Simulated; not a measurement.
# LaSb3: what a guessed cell relaxes into, part 2 of 4

The task: take a trial cell of LaSb3 to zero force and stress.

DFT PBE, scalar-relativistic, plane waves, PAW.

**3. Coarse relaxation**

input.yaml reads:

```yaml
crystal:
  lattice:
    - [6.70424881, 0.0, 0.0]
    - [-3.35212441, 5.80604979, 0.0]
    - [0.0, 0.0, 6.14016708]
  atoms:
    - { symbol: La, position: [0.0, 0.0, 0.0] }
    - { symbol: La, position: [0.0, 0.0, 0.5] }
    - { symbol: Sb, position: [0.32499999, 0.0, 0.25] }
    - { symbol: Sb, position: [0.32499999, 0.32499999, 0.75] }
    - { symbol: Sb, position: [0.0, 0.32499999, 0.25] }
    - { symbol: Sb, position: [0.67500001, 0.0, 0.75] }
    - { symbol: Sb, position: [0.67500001, 0.67500001, 0.25] }
    - { symbol: Sb, position: [0.0, 0.67500001, 0.75] }
basis:
  ecutwfc: 420
kpoints:
  mp_grid: { grid: [3, 3, 4] }
hamiltonian:
  xc: pbe
scf:
  occupations: { method: gaussian, width: 0.1 }
  lower_state_search: "off"
output:
  forces: true
  stress: true
  eigenvalues: true
relax:
  adjacent_minimum: "off"
  f_tol: 0.04
  max_steps: 70
  cell: { stress_tol: 0.4 }
```

The run is started by

```bash
dft run input.yaml --threads 1 --pin off --max-ram 2560MiB --backend cpu --events-out ev --progress --plain --runs-dir out
```

Output:

```text
Warning: RAYON_NUM_THREADS=1 ignored (pool sized by the plan → 1); use --threads N
Engine: dft, x86_64-unknown-linux-gnu
Pseudopotentials: kind: paw
Pseudopotential: La, paw, valence charge 11, recommended cutoff 420 eV (normal), La.paw
Pseudopotential: Sb, paw, valence charge 15, recommended cutoff 420 eV (normal), Sb.paw
Functional definition: PBE
  parameter kappa = 0.804
  parameter beta = 0.06672455060314922
  exchange = pbe_x(kappa = kappa, mu = beta*pi^2/3)
  correlation = pbe_c(beta = beta)
Crystal: 8 atoms, lattice volume = 239.007 Å³
Basis set: ecut = 420 eV, 4677 PW (Γ), exchange–correlation on 90×90×90 points (8 copies of the dense FFT grid, shifted against one another)
Bands: 68, of which v1, the nominal top of the filled ones, is band 56 counted from 1 (55 counted from 0)
Symmetry: 24 space group operations
Space group: P63/mcm (ITA 193), of the structure as read, at distance tolerance 6.2e-5 Å
k-points: 9 of 36
Non-local potential: La, projectors of the file, l = 0: 3, l = 1: 2, l = 2: 2, l = 3: 3
Non-local potential: Sb, projectors of the file, l = 0: 2, l = 1: 2, l = 2: 2, l = 3: 2
PAW form: soft (Blöchl's): semilocal exchange-correlation on the pseudo side does not see the compensation charge
PAW one-centre angular grid: La, 590 points (default); XC on 64 Gauss nodes
PAW one-centre angular grid: Sb, 590 points (default); XC on 64 Gauss nodes
Initial density: superposition of atomic densities (neutral atoms: chi_scale 0, normalization atom), corrected by the library's trained network
Initial wavefunctions: pseudopotential atomic-orbital guess
Functional: x = pbe(κ = 0.804, μ = 0.2195149727645171), c = pbe(β = 0.06672455060314922)
SCF iter   1: F=—  HF=-51394.733337 eV  |F-HF|=—  |Δ(HF+E_count)|=         —  Δρ=8.49e-3  dr2=6.23e-1  ethr=1.77e-3  ⟨swp⟩=7.0  Hψ=2407  notcnv=0
preconditioner: auto → Kerker (q_TF=auto, 2.405 Å⁻¹)  [metal: Δε(μ)=0.086 eV  Ē_g=6.335 eV  σ=0.100 eV  W_gap=0.43  n_scr=70 (ndim 8)  ℏωp=14.7 eV  f_vac=0.009  D(μ)=5.47/eV (n_scr^D=26)]
SCF iter   2: F=—  HF=-51394.657304 eV  |F-HF|=—  |Δ(HF+E_count)|=   7.60e-2  Δρ=4.35e-3  dr2=1.49e-1  ethr=5.56e-4  ⟨swp⟩=2.6  Hψ=773  notcnv=0  defer=48
SCF iter   3: F=—  HF=-51394.633511 eV  |F-HF|=—  |Δ(HF+E_count)|=   2.38e-2  Δρ=1.16e-3  dr2=8.78e-3  ethr=1.33e-4  ⟨swp⟩=2.0  Hψ=730  notcnv=0  defer=48
SCF iter   4: F=—  HF=-51394.632212 eV  |F-HF|=—  |Δ(HF+E_count)|=   1.30e-3  Δρ=4.34e-4  dr2=1.08e-3  ethr=7.84e-6  ⟨swp⟩=2.0  Hψ=1061  notcnv=0  defer=48
SCF iter   5: F=—  HF=-51394.632301 eV  |F-HF|=—  |Δ(HF+E_count)|=   8.91e-5  Δρ=1.35e-4  dr2=7.21e-5  ethr=9.60e-7  ⟨swp⟩=2.0  Hψ=715  notcnv=0  defer=48
SCF iter   6: F=—  HF=-51394.632240 eV  |F-HF|=—  |Δ(HF+E_count)|=   6.12e-5  Δρ=5.20e-5  dr2=9.38e-6  ethr=6.44e-8  ⟨swp⟩=2.0  Hψ=879  notcnv=0  defer=49
SCF iter   7: F=—  HF=-51394.632251 eV  |F-HF|=—  |Δ(HF+E_count)|=   1.09e-5  Δρ=1.47e-5  dr2=5.92e-7  ethr=8.38e-9  ⟨swp⟩=2.3  Hψ=1003  notcnv=0  defer=49
SCF iter   8: F=-51394.632252 eV  HF=-51394.632252 eV  |F-HF|=3.82e-8  |Δ(HF+E_count)|=   7.03e-7  Δρ=4.65e-6  dr2=7.60e-8  ethr=8.93e-11  ⟨swp⟩=13.6  Hψ=3097  notcnv=0
SCF 1 converged in 8 iterations: F = -51394.632252 eV  dr2 = 7.60e-8
relax step   1: F+E_penalty+E_count = -51394.63225165 eV  Δ(F+E_penalty+E_count) = +0.000e0 eV  max|allowed force component| = 6.196e0 eV/Å  Δτ_max = 0.0000 Å  P = +24.330 GPa  Ω = 239.007 Å³  (8 SCF iters, dr2 threshold 1.00e-7 eV, accepted)
Crystal: 8 atoms, lattice volume = 259.543 Å³
Basis set: ecut = 420 eV, 5073 PW (Γ), exchange–correlation on 90×90×90 points (8 copies of the dense FFT grid, shifted against one another)
Initial density: handed on by an earlier stage of this run
Initial wavefunctions: those handed on with the density
SCF iter   1: F=—  HF=-51402.739446 eV  |F-HF|=—  |Δ(HF+E_count)|=         —  Δρ=1.68e-2  dr2=3.96e0  ethr=3.10e-3  ⟨swp⟩=10.9  Hψ=2722  notcnv=0
preconditioner: auto → Kerker (q_TF=auto, 2.372 Å⁻¹)  [metal: Δε(μ)=0.051 eV  Ē_g=8.382 eV  σ=0.100 eV  W_gap=0.28  n_scr=70 (ndim 8)  ℏωp=15.7 eV  f_vac=0.003  D(μ)=7.01/eV (n_scr^D=46)]
SCF iter   2: F=—  HF=-51402.187262 eV  |F-HF|=—  |Δ(HF+E_count)|=   5.52e-1  Δρ=9.77e-3  dr2=1.25e0  ethr=3.10e-3  ⟨swp⟩=3.0  Hψ=805  notcnv=0  defer=48
SCF iter   3: F=—  HF=-51401.985060 eV  |F-HF|=—  |Δ(HF+E_count)|=   2.02e-1  Δρ=2.25e-3  dr2=2.16e-2  ethr=1.12e-3  ⟨swp⟩=3.1  Hψ=784  notcnv=0  defer=49
SCF iter   4: F=—  HF=-51401.984431 eV  |F-HF|=—  |Δ(HF+E_count)|=   6.29e-4  Δρ=1.02e-3  dr2=1.24e-2  ethr=1.93e-5  ⟨swp⟩=2.3  Hψ=1178  notcnv=0  defer=49
SCF iter   5: F=—  HF=-51401.983495 eV  |F-HF|=—  |Δ(HF+E_count)|=   9.36e-4  Δρ=5.61e-4  dr2=2.47e-3  ethr=1.10e-5  ⟨swp⟩=2.1  Hψ=731  notcnv=0  defer=49
SCF iter   6: F=—  HF=-51401.983211 eV  |F-HF|=—  |Δ(HF+E_count)|=   2.84e-4  Δρ=1.81e-4  dr2=2.24e-4  ethr=2.21e-6  ⟨swp⟩=2.0  Hψ=673  notcnv=0  defer=49
SCF iter   7: F=—  HF=-51401.983123 eV  |F-HF|=—  |Δ(HF+E_count)|=   8.76e-5  Δρ=4.70e-5  dr2=1.26e-5  ethr=2.00e-7  ⟨swp⟩=2.2  Hψ=1023  notcnv=0  defer=49
SCF iter   8: F=—  HF=-51401.983128 eV  |F-HF|=—  |Δ(HF+E_count)|=   4.66e-6  Δρ=1.73e-5  dr2=1.27e-6  ethr=1.13e-8  ⟨swp⟩=2.3  Hψ=1030  notcnv=0  defer=49
SCF iter   9: F=-51401.983128 eV  HF=-51401.983128 eV  |F-HF|=3.76e-8  |Δ(HF+E_count)|=   7.52e-7  Δρ=3.71e-6  dr2=7.82e-8  ethr=7.14e-10  ⟨swp⟩=14.4  Hψ=3393  notcnv=0
SCF 2 converged in 9 iterations: F = -51401.983128 eV  dr2 = 7.82e-8
relax step   2: F+E_penalty+E_count = -51401.98312831 eV  Δ(F+E_penalty+E_count) = -7.351e0 eV  max|allowed force component| = 3.087e0 eV/Å  Δτ_max = 0.1950 Å  P = +8.189 GPa  Ω = 259.543 Å³  energy of the carried Pulay correction = -4.057e-3 eV  (9 SCF iters, dr2 threshold 8.00e-7 eV, accepted)
Crystal: 8 atoms, lattice volume = 257.394 Å³
Basis set: ecut = 420 eV, 5025 PW (Γ), exchange–correlation on 90×90×90 points (8 copies of the dense FFT grid, shifted against one another)
iter 1 solved again at ethr=4.78e-4 eV; its pass at ethr=3.10e-3 eV (dr2=5.36e-1 eV) is discarded
SCF iter   1: F=—  HF=-51405.159921 eV  |F-HF|=—  |Δ(HF+E_count)|=         —  Δρ=8.99e-3  dr2=5.38e-1  ethr=4.78e-4  ⟨swp⟩=1.0  Hψ=3413  notcnv=0
preconditioner: auto → Kerker (q_TF=auto, 2.375 Å⁻¹)  [metal: Δε(μ)=0.037 eV  Ē_g=5.682 eV  σ=0.100 eV  W_gap=0.21  n_scr=70 (ndim 8)  ℏωp=13.9 eV  f_vac=0.000  D(μ)=8.22/eV (n_scr^D=70)]
SCF iter   2: F=—  HF=-51405.077898 eV  |F-HF|=—  |Δ(HF+E_count)|=   8.20e-2  Δρ=4.91e-3  dr2=1.21e-1  ethr=4.78e-4  ⟨swp⟩=3.7  Hψ=836  notcnv=0
preconditioner: auto → Resta (q_TF=auto, 2.375 Å⁻¹)  ε∞=7.2  [insulator: Δε(μ)=0.121 eV  Ē_g=5.590 eV  σ=0.100 eV  W_gap=0.55  n_scr=70 (ndim 8)  ℏωp=13.9 eV  f_vac=0.000  D(μ)=6.85/eV (n_scr^D=46)  ε∞_Penn≈7.2]
SCF iter   3: F=—  HF=-51405.056598 eV  |F-HF|=—  |Δ(HF+E_count)|=   2.13e-2  Δρ=1.19e-3  dr2=8.47e-3  ethr=1.08e-4  ⟨swp⟩=2.9  Hψ=816  notcnv=0
SCF iter   4: F=—  HF=-51405.055918 eV  |F-HF|=—  |Δ(HF+E_count)|=   6.80e-4  Δρ=2.72e-4  dr2=1.86e-4  ethr=7.56e-6  ⟨swp⟩=2.0  Hψ=966  notcnv=0
SCF iter   5: F=—  HF=-51405.055888 eV  |F-HF|=—  |Δ(HF+E_count)|=   3.07e-5  Δρ=7.10e-5  dr2=1.91e-5  ethr=1.66e-7  ⟨swp⟩=2.1  Hψ=1120  notcnv=0
SCF iter   6: F=—  HF=-51405.055890 eV  |F-HF|=—  |Δ(HF+E_count)|=   2.85e-6  Δρ=2.37e-5  dr2=1.88e-6  ethr=1.71e-8  ⟨swp⟩=2.1  Hψ=1056  notcnv=0
SCF iter   7: F=-51405.055891 eV  HF=-51405.055891 eV  |F-HF|=5.40e-8  |Δ(HF+E_count)|=   4.11e-8  Δρ=6.15e-6  dr2=1.43e-7  ethr=7.14e-10  ⟨swp⟩=9.0  Hψ=3191  notcnv=0
the search or the solves at the SCF's close seem to have found levels that the self-consistency loop had missed (the run counts 1). By its estimate they hold under 1e-12 electrons; where the run keeps them, the occupations were computed again with them
SCF 3 converged in 7 iterations: F = -51405.055891 eV  dr2 = 1.43e-7
relax step   3: F+E_penalty+E_count = -51405.05589059 eV  Δ(F+E_penalty+E_count) = -3.073e0 eV  max|allowed force component| = 2.165e0 eV/Å  Δτ_max = 0.1945 Å  P = +2.821 GPa  Ω = 257.394 Å³  energy of the carried Pulay correction = -3.648e-3 eV  (7 SCF iters, dr2 threshold 8.00e-7 eV, accepted)
[... 12 lines left out ...]
relax step   4: F+E_penalty+E_count = -51407.55290302 eV  Δ(F+E_penalty+E_count) = -2.497e0 eV  max|allowed force component| = 1.594e0 eV/Å  Δτ_max = 0.1947 Å  P = +0.412 GPa  Ω = 250.451 Å³  energy of the carried Pulay correction = -2.303e-3 eV  (7 SCF iters, dr2 threshold 8.00e-7 eV, accepted)
[... 14 lines left out ...]
relax step   5: F+E_penalty+E_count = -51409.38768244 eV  Δ(F+E_penalty+E_count) = -1.835e0 eV  max|allowed force component| = 9.780e-1 eV/Å  Δτ_max = 0.1947 Å  P = +0.477 GPa  Ω = 240.812 Å³  energy of the carried Pulay correction = -3.704e-4 eV  (7 SCF iters, dr2 threshold 8.00e-7 eV, accepted)
[... 13 lines left out ...]
relax step   6: F+E_penalty+E_count = -51410.10531990 eV  Δ(F+E_penalty+E_count) = -7.176e-1 eV  max|allowed force component| = 1.924e-1 eV/Å  Δτ_max = 0.2000 Å  P = -0.860 GPa  Ω = 241.285 Å³  energy of the carried Pulay correction = -4.671e-4 eV  (7 SCF iters, dr2 threshold 8.00e-7 eV, accepted)
[... 12 lines left out ...]
relax step   7: F+E_penalty+E_count = -51410.16400090 eV  Δ(F+E_penalty+E_count) = -5.868e-2 eV  max|allowed force component| = 9.262e-4 eV/Å  Δτ_max = 0.1331 Å  P = +0.527 GPa  Ω = 233.595 Å³  energy of the carried Pulay correction = +1.128e-3 eV  (7 SCF iters, dr2 threshold 8.00e-7 eV, accepted)
[... 12 lines left out ...]
relax step   8: F+E_penalty+E_count = -51410.17809646 eV  Δ(F+E_penalty+E_count) = -1.410e-2 eV  max|allowed force component| = 7.739e-4 eV/Å  Δτ_max = 0.0074 Å  P = -0.174 GPa  Ω = 236.681 Å³  energy of the carried Pulay correction = +4.816e-4 eV  (6 SCF iters, dr2 threshold 8.00e-7 eV, accepted)
[... 11 lines left out ...]
relax step   9: F+E_penalty+E_count = -51410.18276209 eV  Δ(F+E_penalty+E_count) = -4.666e-3 eV  max|allowed force component| = 7.888e-3 eV/Å  Δτ_max = 0.0054 Å  P = +0.006 GPa  Ω = 236.228 Å³  energy of the carried Pulay correction = +5.760e-4 eV  (6 SCF iters, dr2 threshold 4.35e-7 eV, accepted)
Basis set: ecut = 420 eV, 4643 PW (Γ), exchange–correlation on 90×90×96 points (8 copies of the dense FFT grid, shifted against one another)
Initial wavefunctions: pseudopotential atomic-orbital guess (no wavefunctions were taken with the density)
iter 1 solved again at ethr=4.34e-7 eV; its pass at ethr=3.10e-3 eV (dr2=4.86e-4 eV) is discarded
SCF iter   1: F=—  HF=-51410.186228 eV  |F-HF|=—  |Δ(HF+E_count)|=         —  Δρ=1.30e-4  dr2=5.84e-6  ethr=4.34e-7  ⟨swp⟩=4.0  Hψ=4258  notcnv=0
preconditioner: auto → Kerker (q_TF=auto, 2.409 Å⁻¹)  [metal: Δε(μ)=0.025 eV  Ē_g=6.018 eV  σ=0.100 eV  W_gap=0.14  n_scr=58 (ndim 8)  ℏωp=14.5 eV  f_vac=0.000  D(μ)=10.04/eV (n_scr^D=84)]
SCF iter   2: F=—  HF=-51410.186287 eV  |F-HF|=—  |Δ(HF+E_count)|=   5.91e-5  Δρ=7.02e-5  dr2=1.82e-6  ethr=5.21e-9  ⟨swp⟩=2.2  Hψ=951  notcnv=0
SCF iter   3: F=—  HF=-51410.186294 eV  |F-HF|=—  |Δ(HF+E_count)|=   7.63e-6  Δρ=3.79e-6  dr2=2.59e-8  ethr=1.63e-9  ⟨swp⟩=2.0  Hψ=1115  notcnv=0
SCF iter   4: F=—  HF=-51410.186294 eV  |F-HF|=—  |Δ(HF+E_count)|=   7.41e-9  Δρ=1.46e-6  dr2=1.35e-8  ethr=4.57e-12  ⟨swp⟩=8.3  Hψ=2821  notcnv=0
SCF iter   5: F=-51410.186294 eV  HF=-51410.186294 eV  |F-HF|=5.53e-10  |Δ(HF+E_count)|=   2.26e-9  Δρ=6.16e-7  dr2=1.52e-9  ethr=4.57e-12  ⟨swp⟩=3.2  Hψ=2186  notcnv=0
SCF 10 converged in 5 iterations: F = -51410.186294 eV  dr2 = 1.52e-9
relax step  10: F+E_penalty+E_count = -51410.18629422 eV  Δ(F+E_penalty+E_count) = -3.532e-3 eV  max|allowed force component| = 7.939e-3 eV/Å  Δτ_max = 0.0000 Å  P = +0.046 GPa  Ω = 236.228 Å³  stress off target by 1.80e-1 GPa  SCF on the basis re-selected at this cell (its energy is not comparable with the rows above)  (5 SCF iters)
basis re-selected at this cell: Δ(F+E_penalty+E_count) = -3.532e-3 eV, ΔP = +0.040 GPa vs the last step (what re-selecting the basis moved, of the pressure what is left beyond the Pulay correction that the steps carried, after the strain that the cell walked since its last selection, with what the two solves' SCF thresholds leave and, on support functions, any second-order correction that the steps lacked; it is no measure of the basis error at this ecutwfc). The dense FFT grid was sized anew with the basis: this SCF ran on 45×45×48 points, the steps before it on 45×45×45, so part of this shift can come from that change (see relax.cell in the input reference). This SCF's stress stands 1.80e-1 GPa from its target on what of the cell is left free (relax.cell.stress_tol is 4.00e-1 GPa) and its largest allowed force component is 7.94e-3 eV/Å (relax.f_tol is 4.00e-2 eV/Å): within both
SCF converged after 5 iterations
Free energy (F): -51410.186294 eV
Harris-Foulkes:  -51410.186294 eV  (|F-HF|=5.53e-10)
Internal energy: -51410.136102 eV  (E = F + TS)
E sigma→0 (E₀):  -51410.161198 eV
Entropy (-TS):   -0.050192 eV (-6.274 meV/atom)
Fermi energy:    11.570319 eV
--- Per-component energies (eV) ---
  E_band       = -965.027848
  E_kinetic    = 1626.286342
  E_local      = -9951.193017  (includes V_loc(G=0)·N_el)
  E_nonlocal   = 2365.304228
  E_hartree    = 4481.261489
  E_xc         = -1110.067946
  E_vxc        = -873.820402  (∫ρ·V_xc dr)
  E_paw        = -38285.766579  (= ΣΔE_a)
  E_vpaw       = -3094.125916  (= ΣTr[D̂ρ^β])
  E_aug_tail   = -0.000010  (compensation charges beyond the density's cutoff)
  E_ewald      = -10535.960609
  E_smearing   = -0.050192  (= −TS)
  E_closure    = 0.000000  (closes the sum)
  Σ components = -51410.186294   (vs F -51410.186294, Δ=0.00e0)
--- Forces (eV/Å), atoms counted from 1 ---
  atom   1  La    -0.00000000     0.00000000     0.00000000
  atom   2  La     0.00000000     0.00000000    -0.00000000
  atom   3  Sb     0.00793895     0.00000000     0.00000000
  atom   4  Sb     0.00396947     0.00687533     0.00000000
  atom   5  Sb    -0.00396947     0.00687533     0.00000000
  atom   6  Sb    -0.00793895    -0.00000000     0.00000000
  atom   7  Sb    -0.00396947    -0.00687533    -0.00000000
  atom   8  Sb     0.00396947    -0.00687533    -0.00000000
  max |Σ_I F_I| component: 2.43e-17 eV/Å
--- Stress (GPa, compression-positive) ---
       -0.021268       0.000000       0.000000
        0.000000      -0.021268       0.000000
        0.000000       0.000000       0.180248
  P = ⅓ Tr σ = 0.0459 GPa (0.459 kbar)
--- Band table (eV; the first three rows and the last of 9) ---
  k-point 0: bands = ["-21.5747", "-21.4026", "-17.7958", "-17.7802", "-17.7412", "-17.7412", "-17.7331", "-17.7331", "-17.7115", "-17.6920", "-17.6632", "-17.6632", "-17.6483", "-17.6483", "-17.6463", "-17.6463", "-17.6387", "-17.6387", "-17.5994", "-17.5833", "-17.5833", "-17.5737", "-17.5729", "-17.5705", "-17.5705", "-17.5661", "-17.5661", "-17.5636", "-17.5610", "-17.5489", "-17.5264", "-17.5264", "-6.0439", "-5.3766", "-5.3766", "-5.1346", "-5.1346", "-4.5374", "-0.4893", "1.1014", "2.7356", "2.7356", "4.3745", "4.3745", "5.7245", "6.1819", "6.9423", "7.5339", "7.5339", "7.8335", "7.8335", "8.7277", "8.7277", "10.4045", "12.4012", "12.5801", "12.8761", "12.9522", "12.9522", "13.0279", "13.1905", "13.1905", "13.2307", "13.2334", "13.2334", "13.3015", "13.4062", "13.4062"]
  k-point 1: bands = ["-21.5502", "-21.4285", "-17.7932", "-17.7822", "-17.7398", "-17.7398", "-17.7341", "-17.7341", "-17.7086", "-17.6949", "-17.6610", "-17.6610", "-17.6505", "-17.6505", "-17.6448", "-17.6448", "-17.6396", "-17.6396", "-17.5942", "-17.5809", "-17.5809", "-17.5736", "-17.5730", "-17.5687", "-17.5687", "-17.5671", "-17.5645", "-17.5645", "-17.5614", "-17.5509", "-17.5333", "-17.5333", "-5.8491", "-5.3424", "-5.3424", "-5.1713", "-5.1713", "-4.7904", "-0.3115", "0.7746", "2.9007", "2.9007", "4.0077", "4.0077", "5.8662", "6.7130", "6.8964", "7.6079", "7.6079", "7.8174", "7.8174", "9.4841", "9.4841", "10.6210", "11.3099", "12.6725", "12.9174", "12.9174", "12.9336", "12.9336", "13.0064", "13.0770", "13.1320", "13.1908", "13.1908", "13.2078", "13.2078", "13.2943"]
  k-point 2: bands = ["-21.4900", "-21.4900", "-17.7873", "-17.7873", "-17.7367", "-17.7367", "-17.7367", "-17.7367", "-17.7018", "-17.7018", "-17.6558", "-17.6558", "-17.6558", "-17.6558", "-17.6419", "-17.6419", "-17.6419", "-17.6419", "-17.5810", "-17.5810", "-17.5749", "-17.5749", "-17.5749", "-17.5749", "-17.5733", "-17.5733", "-17.5561", "-17.5561", "-17.5493", "-17.5493", "-17.5493", "-17.5493", "-5.3479", "-5.3479", "-5.2581", "-5.2581", "-5.2581", "-5.2581", "0.1664", "0.1664", "3.3691", "3.3691", "3.3691", "3.3691", "6.2486", "6.2486", "7.7437", "7.7437", "7.7437", "7.7437", "8.6281", "8.6281", "11.2083", "11.2083", "11.2083", "11.2083", "12.5121", "12.5121", "12.9054", "12.9054", "12.9262", "12.9262", "12.9262", "12.9262", "13.2503", "13.2503", "13.2640", "13.2640"]
  k-point 8: bands = ["-21.4898", "-21.4898", "-17.7328", "-17.7328", "-17.7328", "-17.7328", "-17.7076", "-17.7076", "-17.6780", "-17.6780", "-17.6780", "-17.6780", "-17.6659", "-17.6659", "-17.6531", "-17.6531", "-17.6376", "-17.6376", "-17.6376", "-17.6376", "-17.5767", "-17.5767", "-17.5682", "-17.5682", "-17.5682", "-17.5682", "-17.5636", "-17.5636", "-17.5636", "-17.5636", "-17.5541", "-17.5541", "-5.3387", "-5.3387", "-5.2822", "-5.2822", "-5.2822", "-5.2822", "1.3140", "1.3140", "1.3140", "1.3140", "3.1003", "3.1003", "8.4954", "8.4954", "8.4954", "8.4954", "9.0101", "9.0101", "9.6688", "9.6688", "9.6688", "9.6688", "11.1514", "11.1514", "11.7703", "11.7703", "11.7703", "11.7703", "12.6764", "12.6764", "12.7557", "12.7557", "12.7557", "12.7557", "12.7671", "12.7671"]
--- Relaxed structure (9 steps of the walk, 9 accepted, 1 SCFs on fresh bases) ---
  F+E_penalty+E_count = -51410.18629422 eV   max|allowed force component| = 7.939e-3 eV/Å   (the final SCF, on the basis selected at the relaxed cell)
  cell:  # Å, volume = 236.2279 Å³
    - [6.303924341542293, 2.714377386380702e-9, 0.0]
    - [-3.1519621731218668, 5.459358621953527, 0.0]
    - [0.0, 0.0, 6.864021595733346]
  atoms:
    - { symbol: La, position: [-5.533748562901682e-19, -1.1390934448628912e-18, 5.81579468228086e-35] }
    - { symbol: La, position: [-5.533748562901681e-19, -1.1390934448628912e-18, 0.5000000000000001] }
    - { symbol: Sb, position: [0.48894736561576874, 1.604577582244341e-17, 0.25000000000000006] }
    - { symbol: Sb, position: [0.4889473656157687, 0.4889473656157686, 0.75] }
    - { symbol: Sb, position: [-2.7755575615628914e-17, 0.4889473656157686, 0.25000000000000006] }
    - { symbol: Sb, position: [0.5110526343842313, -1.8323962802830632e-17, 0.75] }
    - { symbol: Sb, position: [0.5110526343842314, 0.5110526343842313, 0.25000000000000006] }
    - { symbol: Sb, position: [-5.551115123125783e-17, 0.5110526343842313, 0.75] }
```

Run time: 58 s. Hardware: 1 thread of Intel Xeon 6975P-C (Granite Rapids), shared host; peak memory 0.57 GiB.

Step by step:

| step | E - E(step 1) (eV/cell) | largest force component (eV/Å) | pressure (GPa) | volume (Å³) |
| --- | --- | --- | --- | --- |
| 1 | 0.0000 | 6.1962 | 24.33 | 239.01 |
| 2 | -7.3509 | 3.0868 | 8.19 | 259.54 |
| 3 | -10.4236 | 2.1654 | 2.82 | 257.39 |
| 4 | -12.9207 | 1.5939 | 0.41 | 250.45 |
| 5 | -14.7554 | 0.9780 | 0.48 | 240.81 |
| 6 | -15.4731 | 0.1924 | -0.86 | 241.29 |
| 7 | -15.5317 | 0.0009 | 0.53 | 233.59 |
| 8 | -15.5458 | 0.0008 | -0.17 | 236.68 |
| 9 | -15.5505 | 0.0079 | 0.01 | 236.23 |
| 10 | -15.5540 | 0.0079 | 0.05 | 236.23 |

Step 1 is the start. Step 10 repeats the geometry before it on a plane-wave basis chosen anew for that cell, so its energy need not be comparable with the rows above.

|  | before | after | change |
| --- | --- | --- | --- |
| a (Å) | 6.704 | 6.304 | -6.0 % |
| b (Å) | 6.704 | 6.304 | -6.0 % |
| c (Å) | 6.140 | 6.864 | +11.8 % |
| volume (Å³/atom) | 29.88 | 29.53 | -1.2 % |
| shortest distance (Å) | 2.665 | 3.154 | +18.3 % |
| space group (0.01 Å) | P6_3/mcm | P6_3/mcm | same |

The run keeps the 24 symmetry operations of the start, so it could not have lowered the symmetry.

(Part 2 of 4 ends here.)
